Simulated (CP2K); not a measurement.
# InNH2ClF (SMILES [NH2][In]([F])[Cl]), run twice

Aim: the energy of InNH2ClF at GFN1-xTB.

The results are computed with CP2K 2026.2.

2 further runs of the same task are left out: 1 that didn't finish, 1 set aside as unsound or not needed.

**1. The structure to begin with**

The species is InNH2ClF (6 atoms), meant as a singlet with charge 0. SMILES: `[NH2][In]([F])[Cl]`. Geometry: a GFN2-xTB relaxation, a rough one for these elements and not checked as a minimum.

Bond lengths: N1–In2 2.059 Å, In2–F3 1.973 Å, In2–Cl4 2.285 Å, N1–H5 1.017 Å, N1–H6 1.016 Å. Angles: N1–In2–F3 109.7°, N1–In2–Cl4 134.3°, F3–In2–Cl4 115.6°, In2–N1–H5 106.6°, In2–N1–H6 110.5°, H5–N1–H6 107.5°.

**2. First attempt**

molecule.inp reads:

```
&FORCE_EVAL
 METHOD QUICKSTEP
 &DFT
  &QUICKSTEP
   METHOD XTB
   EPS_DEFAULT 1.0E-10
   &XTB
    GFN_TYPE 1
    CHECK_ATOMIC_CHARGES F
   &END XTB
  &END QS
  &POISSON
   PERIODIC NONE
   POISSON_SOLVER ANALYTIC
  &END POISSON
  &SCF
   SCF_GUESS ATOMIC
   EPS_SCF 1.0E-07
   MAX_SCF 150
   ADDED_MOS 2
   &DIAGONALIZATION
    ALGORITHM STANDARD
   &END DIAGONALIZATION
   &MIXING
    METHOD BROYDEN_MIXING
    ALPHA 0.2
    NBUFFER 8
   &END MIXING
  &END SCF
  &PRINT
   &MOMENTS
    PERIODIC F
    REFERENCE COM
    MAX_MOMENT 1
   &END MOMENTS
   &MO ON
    ENERGIES T
    OCCUPATION_NUMBERS T
    NDIGITS 6
    &EACH
     QS_SCF 0
    &END EACH
    ADD_LAST NUMERIC
   &END MO
   &HIRSHFELD OFF
   &END HIRSHFELD
  &END PRINT
 &END DFT
 &SUBSYS
  &CELL
   ABC 17.9 19.7 19.1
   PERIODIC NONE
  &END CELL
  &COORD
   N      0.102770     1.239590    -0.401840
   In     0.178940    -0.711120     0.251480
   F     -0.687320    -1.890160    -1.072940
   Cl     1.209010    -1.771010     1.994540
   H     -0.613600     1.277290    -1.122970
   H     -0.189810     1.855410     0.351710
  &END COORD
  &TOPOLOGY
   &CENTER_COORDINATES
   &END CENTER_COORDINATES
  &END TOPOLOGY
 &END SUBSYS
&END FORCE_EVAL

&GLOBAL
 PROJECT_NAME molecule
 RUN_TYPE ENERGY
 PRINT_LEVEL MEDIUM
&END GLOBAL
```

Run with:

```bash
$ OMP_NUM_THREADS=1 cp2k.psmp -i molecule.inp > molecule.out 2>&1
```

What it wrote:

```text
Possible matches for unknown subsection

 QUICKSTEP

   keyword UKS in section %__ROOT__%FORCE_EVAL%DFT score:  104
   keyword MULTIP in section %__ROOT__%FORCE_EVAL%DFT score:  104
   keyword ROKS in section %__ROOT__%FORCE_EVAL%DFT score:  103
   enum MULLIKEN in section %__ROOT__%FORCE_EVAL%DFT for keyword PLUS_U_METHOD score:  103
   keyword SUBCELLS in section %__ROOT__%FORCE_EVAL%DFT score:  103

 *******************************************************************************
 *   ___                                                                       *
 *  /   \                                                                      *
 * [ABORT]                                                                     *
 *  \___/               unknown subsection QUICKSTEP of section DFT            *
 *    |                                                                        *
 *  O/|                                                                        *
 * /| |                                                                        *
 * / \                                               input/input_parsing.F:192 *
 *******************************************************************************

 ===== Routine Calling Stack =====

            4 section_vals_parse
            3 section_vals_parse
            2 section_vals_parse
            1 read_input

Program received signal SIGABRT: Process abort signal.

Backtrace for this error:
#0  0x53181f04f957 in ???
#1  0x53183f904cac in __pthread_kill_implementation
#2  0x53183f8abfb7 in raise
#3  0x53183f895d37 in abort
#4  0x53181f722d83 in ???
#5  0x53181f724297 in ???
#6  0x53181f893e77 in ???
#7  0x53181f8938f7 in ???
#8  0x53181f8938f7 in ???
#9  0x53181f169807 in ???
#10  0x53181f9d4e8b in ???
#11  0x53181f9d9d0b in ???
#12  0x53181f0f0db3 in ???
#13  0x53181f0eef13 in ???
#14  0x53183f896573 in __libc_start_call_main
#15  0x53183f896657 in __libc_start_main_impl
#16  0x53181f0ef06f in ???
#17  0xffffffffffffffff in ???
```

Wall time 0.51 s (1 thread of Arm Neoverse N1, shared host); peak memory 0.13 GiB.

**3. Reading the log**

The input was rejected.

The telling line is `\___/               unknown subsection QUICKSTEP of section DFT`. What is wrong: unknown section.

**4. The mended input**

molecule.inp reads:

```
&FORCE_EVAL
  METHOD QUICKSTEP
  &DFT
    CHARGE 0
    MULTIPLICITY 1
    # Quickstep
    &QS
      METHOD XTB
      EPS_DEFAULT 1.0E-10
      &XTB
        GFN_TYPE 1
        CHECK_ATOMIC_CHARGES F
      &END
    &END
    # cluster boundary conditions
    &POISSON
      PERIODIC NONE
      POISSON_SOLVER ANALYTIC
    &END
    # SCF settings
    &SCF
      SCF_GUESS ATOMIC
      EPS_SCF 1.0E-07
      MAX_SCF 150
      ADDED_MOS 2
      &DIAGONALIZATION
        ALGORITHM STANDARD
      &END
      &MIXING
        METHOD BROYDEN_MIXING
        ALPHA 0.2
        NBUFFER 8
      &END
    &END
    # extra output
    &PRINT
      &MOMENTS
        PERIODIC F
        REFERENCE COM
        MAX_MOMENT 1
      &END
      &MO ON
        ENERGIES T
        OCCUPATION_NUMBERS T
        NDIGITS 6
        &EACH
          QS_SCF 0
        &END
        ADD_LAST NUMERIC
      &END
      &HIRSHFELD OFF
      &END
    &END
  &END
  &SUBSYS
    &CELL
      ABC [angstrom] 17.9 19.7 19.1
      PERIODIC NONE
    &END
    &COORD
      N      0.102770     1.239590    -0.401840
      In     0.178940    -0.711120     0.251480
      F     -0.687320    -1.890160    -1.072940
      Cl     1.209010    -1.771010     1.994540
      H     -0.613600     1.277290    -1.122970
      H     -0.189810     1.855410     0.351710
    &END
    &TOPOLOGY
      &CENTER_COORDINATES
      &END
    &END
  &END
&END
&GLOBAL
  PROJECT molecule
  RUN_TYPE ENERGY
  PRINT_LEVEL MEDIUM
&END
```

Run with:

```bash
$ OMP_NUM_THREADS=1 cp2k.psmp -i molecule.inp -o molecule.out
```

What it wrote:

```text
CP2K| version string:                                       CP2K version 2026.2
[...]
 GLOBAL| Method name                                                        CP2K
[...]
 GLOBAL| Run type                                                         ENERGY
[...]
                             - Atoms:                                          6
[...]
                             - Spherical basis functions:                     30
[...]
 Number of electrons:                                                         24
[...]
     1 NoMix/Diag. 0.20E+00    0.0     0.66130114       -15.1316546749 -1.51E+01
[...]
    48 Broy./Diag. 0.20E+00    0.0     0.00000007       -15.2409280570 -2.94E-07
  *** SCF run converged in    48 steps ***
[...]
 TB_DIPOLE| Moment [Debye]         -0.10860408       3.09806683       1.39276746
 TB_DIPOLE| Derivative [a.u.]       0.00000000       0.00000000       0.00000000
[...]
 ENERGY| Total FORCE_EVAL ( QS ) energy [hartree]            -15.240928057038909
[...]
```

It took 0.65 s on 1 thread of Arm Neoverse N1, shared host; peak memory 0.15 GiB.

**5. What came out**

Level: GFN1-xTB.

| quantity | value |
| --- | --- |
| total energy | -15.24093 Eh |
| dipole moment (from atomic charges alone) | 3.40 D |
| HOMO energy | -11.46 eV |
| LUMO energy | -7.79 eV |
| HOMO–LUMO gap | 3.67 eV |
| dispersion energy | -3.96 kJ/mol |

The dipole comes from point charges on the atoms alone, without atomic dipoles, so it is partial.
